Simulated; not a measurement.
# CsB: from a guess to a relaxed structure, part 2 of 2

Aim: relax a trial structure of CsB and see where it ends.

DFT PBE, scalar-relativistic, plane waves, PAW. Earlier steps stand in the parts before.

## Step 4: The same system, input altered

The input, input.yaml:

```yaml
crystal:
  lattice:
    - [4.5267235539, 0.0, 0.0]
    - [-2.2633617769, 3.9202575936, 0.0]
    - [0.0, 0.0, 4.2975094354]
  atoms:
    - { symbol: Cs, position: [0.3333333333, 0.6666666667, 0.5] }
    - { symbol: B, position: [0.0, 0.0, 0.0] }
basis:
  ecutwfc: 420
kpoints:
  mp_grid: { grid: [12, 12, 10] }
hamiltonian:
  xc: pbe
  hubbard: { sites: [{ species: Cs, l: p, u_eff: 20.0 }] }
scf:
  occupations: { method: gaussian, width: 0.1 }
  max_iter: 60
output:
  forces: true
  eigenvalues: true
  stress: true
```

On the command line:

```console
> dft run input.yaml --threads 1 --pin off --max-ram 2048MiB --backend cpu --events-out ev --progress --plain --runs-dir out
```

What it wrote, shortened:

```text
Warning: RAYON_NUM_THREADS=1 ignored (pool sized by the plan → 1); use --threads N
Cs: projections on atomic orbitals take those of the free atom [Kr 4d10] 5s2 5p6 6s1, of charge +0.00 (hamiltonian.pseudopotentials.projection_atoms); the dataset's partial waves leave at most 8.5e-6 of an orbital's norm unspanned inside its sphere
Cs: the file doesn't list 6p, so it is added from the neutral free atom; the dataset's partial waves leave at most 1.9e-4 of an orbital's norm unspanned inside its sphere
B: projections on atomic orbitals take those of the free atom [He] 2s2 2p1, of charge +0.00 (hamiltonian.pseudopotentials.projection_atoms); the dataset's partial waves leave at most 3.0e-9 of an orbital's norm unspanned inside its sphere
[...]
Pseudopotentials: kind: paw
Pseudopotential: Cs, paw, valence charge 9, recommended cutoff 420 eV (normal), Cs.paw
[...]
SCF iter   1: F=—  HF=-5818.192561 eV  |F-HF|=—  |Δ(HF+E_count)|=         —  Δρ=1.39e-2  dr2=3.43e-1  ethr=2.90e-3  ⟨swp⟩=1.0  Hψ=10580  notcnv=0
[...]
SCF iter   7: F=-5818.223697 eV  HF=-5818.223697 eV  |F-HF|=1.14e-8  |Δ(HF+E_count)|=   2.36e-7  Δρ=2.55e-6  dr2=5.39e-9  ethr=8.33e-10  ⟨swp⟩=7.5  Hψ=7602  notcnv=0
[...]
SCF converged after 7 iterations
Free energy (F): -5818.223697 eV
[...]
E sigma→0 (E₀):  -5818.217317 eV
Entropy (-TS):   -0.012761 eV (-6.381 meV/atom)
Fermi energy:    4.735692 eV
[...]
--- Forces (eV/Å), atoms counted from 1 ---
  atom   1  Cs    -0.00000000     0.00000000    -0.00000000
  atom   2  B      0.00000000     0.00000000     0.00000000
[...]
--- Stress (GPa, compression-positive) ---
        3.097914      -0.000000       0.000000
       -0.000000       3.097914      -0.000000
        0.000000      -0.000000       1.395004
  P = ⅓ Tr σ = 2.5303 GPa (25.303 kbar)
--- Band table (eV; the first three rows and the last of 114) ---
  k-point 0: bands = ["-18.2568", "-4.5325", "-4.5169", "-4.5169", "-1.2254", "5.2030", "5.2030", "6.0635", "6.5495", "7.9765"]
[...]
Occupation matrices written to <dir>
```

It took 13 s on 1 thread of Arm Neoverse V1, shared host; peak memory 0.43 GiB.

## Step 5: A look at that input

The run converged and reported no error, with warnings (filled band counts differ across k points). Convergence says nothing about whether the input makes sense.

The suspect setting: hamiltonian.hubbard.sites is [{species: Cs, l: p, u_eff: 20.0}]. A U of this value distorts the shell's occupations and the levels near the Fermi energy.

To undo it: delete hamiltonian.hubbard.sites.

```tsv
run	ending	energy change	pressure (GPa)	gap (eV)	force (eV/Å)	cycles	time
step 3	converged	0	0.0	0.00	0.00	-	3.1 min
altered	converged	+2.10 eV/atom (U changed: no physical gain or loss)	2.5	0.00	0.00	7	13 s
```

Changing the Hubbard U moves the energy by +2.10 eV/atom, and the pressure goes from 0.0 to 2.5 GPa. The U term adds an energy of its own, so the shift says nothing about which run is better.

## Step 6: Second relaxation, mesh chosen anew

The input, input.yaml:

```yaml
crystal:
  lattice:
    - [4.5267235539, 0.0, 0.0]
    - [-2.2633617769, 3.9202575936, 0.0]
    - [0.0, 0.0, 4.2975094354]
  atoms:
    - { symbol: Cs, position: [0.3333333333, 0.6666666667, 0.5] }
    - { symbol: B, position: [0.0, 0.0, 0.0] }
basis:
  ecutwfc: 420
kpoints:
  mp_grid: { grid: [15, 15, 14] }
hamiltonian:
  xc: pbe
scf:
  occupations: { method: gaussian, width: 0.1 }
output:
  forces: true
  stress: true
  eigenvalues: true
relax:
  adjacent_minimum: "off"
  f_tol: 0.01
  max_steps: 80
  cell: { stress_tol: 0.05 }
```

On the command line:

```console
> dft run input.yaml --threads 1 --pin off --max-ram 2048MiB --backend cpu --events-out ev --progress --plain --runs-dir out
```

What it wrote, shortened:

```text
Warning: RAYON_NUM_THREADS=1 ignored (pool sized by the plan → 1); use --threads N
[...]
[... 4 set-up lines as earlier in the session ...]
[...]
Crystal: 2 atoms, lattice volume = 76.263 Å³
Basis set: ecut = 420 eV, 1485 PW (Γ), exchange–correlation on 64×64×60 points (8 copies of the dense FFT grid, shifted against one another)
Bands: 10, of which v1, the nominal top of the filled ones, is band 6 counted from 1 (5 counted from 0)
[... 1 set-up line as earlier in the session ...]
Space group: P-6m2 (ITA 187), of the structure as read, at distance tolerance 4.2e-5 Å
k-points: 216 of 3150 (time reversal used)
[...]
  atom   1  Cs    -0.00000000     0.00000000    -0.00000000
  atom   2  B     -0.00000000     0.00000000    -0.00000000
[...]
--- Stress (GPa, compression-positive) ---
       -0.013969      -0.000000      -0.000000
       -0.000000      -0.013969      -0.000000
       -0.000000      -0.000000      -0.000271
  P = ⅓ Tr σ = -0.0094 GPa (-0.094 kbar)
--- Band table (eV; the first three rows and the last of 216) ---
  k-point 0: bands = ["-17.9474", "-4.5655", "-4.5581", "-4.5581", "-1.7932", "4.7040", "4.7040", "5.2565", "6.5721", "7.7338"]
[...]
--- Relaxed structure (1 steps of the walk, 1 accepted, 1 SCFs on fresh bases) ---
  F+E_penalty+E_count = -5822.41966792 eV   max|allowed force component| = 4.684e-17 eV/Å   (the final SCF, on the basis selected at the relaxed cell)
  cell:  # Å, volume = 76.2633 Å³
    - [4.526723553907635, -2.8867526896611377e-11, 0.0]
    - [-2.2633617769288175, 3.9202575936078223, 0.0]
    - [0.0, 0.0, 4.2975094354]
  atoms:
    - { symbol: Cs, position: [0.3333333333333333, 0.6666666666666666, 0.5] }
    - { symbol: B, position: [0.0, -2.775557561562891e-17, 0.0] }
```

Run time: 44 s. Hardware: 1 thread of Arm Neoverse V1, shared host; peak memory 0.53 GiB.

Relaxation path:

| step | E - E(step 1) (eV/cell) | largest force component (eV/Å) | pressure (GPa) | volume (Å³) |
| --- | --- | --- | --- | --- |
| 1 | 0.0000 | 0.0000 | -0.01 | 76.26 |
| 2 | 0.0000 | 0.0000 | -0.01 | 76.26 |

Step 1 is the start. Step 2 repeats the geometry before it on a plane-wave basis chosen anew for that cell, so its energy need not be comparable with the rows above.

|  | before | after | change |
| --- | --- | --- | --- |
| a (Å) | 4.527 | 4.527 | 0.0 % |
| b (Å) | 4.527 | 4.527 | 0.0 % |
| c (Å) | 4.298 | 4.298 | 0.0 % |
| volume (Å³/atom) | 38.13 | 38.13 | 0.0 % |
| shortest distance (Å) | 3.383 | 3.383 | 0.0 % |
| space group (0.01 Å) | P-6m2 | P-6m2 | same |

Forces and stress were held to the start's 12 operations: a distortion of lower symmetry was not tested.

## Step 7: A further run, with the input changed

Edit input.yaml of step 6 so:

```diff
@@ -15,11 +15,7 @@
 scf:
-  occupations: { method: gaussian, width: 0.1 }
+  occupations: { method: methfessel_paxton, width: 1.0 }
+  max_iter: 80
 output:
   forces: true
+  eigenvalues: true
   stress: true
-  eigenvalues: true
-relax:
-  adjacent_minimum: "off"
-  f_tol: 0.01
-  max_steps: 80
-  cell: { stress_tol: 0.05 }
```

On the command line:

```console
> dft run input.yaml --threads 1 --pin off --max-ram 2048MiB --backend cpu --events-out ev --progress --plain --runs-dir out
```

What it wrote, shortened:

```text
Warning: RAYON_NUM_THREADS=1 ignored (pool sized by the plan → 1); use --threads N
band count auto-derived: 12 (N_el = 12.0; filled up to band 6; 10 by the electrons, moments and atoms)
[...]
[... 4 set-up lines as earlier in the session ...]
[...]
Crystal: 2 atoms, lattice volume = 76.263 Å³
Basis set: ecut = 420 eV, 1485 PW (Γ), exchange–correlation on 64×64×60 points (8 copies of the dense FFT grid, shifted against one another)
Bands: 12, of which v1, the nominal top of the filled ones, is band 6 counted from 1 (5 counted from 0)
[... 2 set-up lines as earlier in the session ...]
k-points: 216 of 3150 (time reversal used)
[...]
SCF converged after 7 iterations
Stability not checked: this state was not tested for a lower state beside it, because cold or Methfessel-Paxton smearing, or corrected tetrahedra, fill the levels in a way that the test cannot read (fill_not_monotonic; see scf.lower_state_search)
Free energy (F): -5822.464336 eV
[...]
E sigma→0 (E₀):  -5822.384514 eV
Entropy (-TS):   -0.319289 eV (-159.645 meV/atom)
Fermi energy:    4.070461 eV
[...]
--- Forces (eV/Å), atoms counted from 1 ---
  atom   1  Cs    -0.00000000     0.00000000    -0.00000000
  atom   2  B     -0.00000000     0.00000000    -0.00000000
[...]
--- Stress (GPa, compression-positive) ---
        0.502327      -0.000000      -0.000000
       -0.000000       0.502327      -0.000000
       -0.000000      -0.000000       0.451382
  P = ⅓ Tr σ = 0.4853 GPa (4.853 kbar)
--- Band table (eV; the first three rows and the last of 216) ---
  k-point 0: bands = ["-17.9488", "-4.5653", "-4.5614", "-4.5614", "-1.7158", "4.7734", "4.7734", "5.3440", "6.5901", "7.7780", "9.8890", "9.8890"]
[...]
```

Run time: 21 s. Hardware: 1 thread of Arm Neoverse V1, shared host; peak memory 0.52 GiB.

## Step 8: A look at that input

The run converged and reported no error. That alone doesn't make the input a sound one.

Look at the input: scf.occupations.method is methfessel_paxton; scf.occupations.width is 1.0. Occupations are smeared over electronvolts, wider than many features of the bands.

The way back: set scf.occupations.method to gaussian and scf.occupations.width to 0.1.

```tsv
run	ending	energy change	pressure (GPa)	gap (eV)	force (eV/Å)	cycles	time
step 6	converged	0	0.0	0.00	0.00	-	44 s
altered	converged	+14.9 meV/atom (σ→0)	0.5	0.00	0.00	7	21 s
```

Changing the smearing moves the energy by +14.9 meV/atom (σ→0 values), and the pressure goes from 0.0 to 0.5 GPa.

## Step 9: Summary of results

The summary covers parts 1 to 2. Changes of volume or cell count from the first structure of part 1.

```
                              quantity                                                                       value
symmetry at the end (tolerance 0.05 Å)                                                 space group P-6m2 (No. 187)
                     conventional cell  a = 4.527 Å, b = 4.527 Å, c = 4.298 Å, α = 90.00°, β = 90.00°, γ = 120.00°
                                volume                                                               38.13 Å³/atom
              energy over the elements                                                               +2.13 eV/atom
                       gap on the mesh                                                                none (metal)
```

The space group P-6m2 (No. 187) is kept, and the volume per atom shrinks by 41.2 % from the first guess. With a positive formation energy it can't be a ground state. No finished test with a distortion of lower symmetry is shown, so the end may be a saddle point.
